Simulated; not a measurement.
This script makes vertical energies of changing the electron count of C₂H₆FOSb, SMILES C[O][Sb]([CH3])[F] with the program's Python interface.

Input file `c2h6fosb.xyz`:
```text
11

C    -0.30560    0.33230    1.84430
O    -0.68420    0.96490    0.60520
Sb    0.93820    0.85260   -0.59300
C     0.34340   -0.97290   -1.48950
F     0.10710    1.94420   -2.02040
H    -1.23750    0.44500    2.50020
H     0.50870    0.92630    2.32330
H    -0.04980   -0.67560    1.68620
H     0.86020   -1.17250   -2.36220
H    -0.80170   -0.88020   -1.72440
H     0.38650   -1.82110   -0.74900
```

`ip_c2h6fosb.py`
```python
'''Removing and adding an electron on C2H6FOSb at fixed geometry.'''

import logging
import sys

import dft as az

logging.basicConfig(stream=sys.stdout, format='[%(levelname)s] %(message)s')
log = logging.getLogger('c2h6fosb')
log.setLevel(logging.INFO)


def single_point(molecule, charge=0, unpaired=0):
    calc = molecule.calculation().basis(gaussian='def2-SVPD').correlation('MP2').scf(lower_state_search='off')
    if charge:
        calc = calc.charge(charge)
    if unpaired:
        calc = calc.spin('collinear', total=unpaired)
    report = calc.run(threads=1).report
    if report['published_state_doubts']:
        print('  doubts:', report['published_state_doubts'])
    return report['free_energy_ev']


def main() -> None:
    system = az.Crystal.molecule_from_extxyz('c2h6fosb.xyz')

    # delta-SCF style differences, no relaxation
    parent = single_point(system, 0, 0)
    cation = single_point(system, 1, 1)
    log.info(f'E(N)   = {parent:.5f} eV')
    log.info(f'E(N-1) = {cation:.5f} eV  (1 unpaired)')
    log.info(f'vertical ionisation energy {cation - parent:.3f} eV')
    anion = single_point(system, -1, 1)
    log.info(f'E(N+1) = {anion:.5f} eV  (1 unpaired)')
    log.info(f'vertical electron affinity {parent - anion:.3f} eV' + ('' if anion < parent else ' (unbound in this basis)'))
    log.info(f'fundamental gap IP - EA = {cation + anion - 2 * parent:.3f} eV')


if __name__ == '__main__':
    main()
```

What does it cost to change the electron count at this fixed geometry?

At this unrelaxed geometry removing an electron costs 10.22 eV and an added one is unbound in this basis (by 0.48 eV).

The output:

```console
$ python ip_c2h6fosb.py
[INFO] E(N)   = -13426.98358 eV
[INFO] E(N-1) = -13416.76690 eV  (1 unpaired)
[INFO] vertical ionisation energy 10.217 eV
[INFO] E(N+1) = -13426.49864 eV  (1 unpaired)
[INFO] vertical electron affinity -0.485 eV (unbound in this basis)
[INFO] fundamental gap IP - EA = 10.702 eV
```

These settings explore the input space; basis and method may be short of convergence. The geometry is a force-field or estimated start, not a minimum of this method, and the basis set is short of its limit. All parts are taken at fixed geometry, without zero-point energy. At an unrelaxed start these energies can be a whole eV from those at the minimum, and a small affinity can change sign. def2 sets replace the cores of elements past krypton by effective core potentials. A negative electron affinity means that the anion is unbound here; its size hangs on the basis and tends to about zero as the basis grows, and so does its part in any gap built on it. Timing: 35 s on 1 thread of Arm Neoverse V1, on a shared host, peak memory 0.58 GiB.
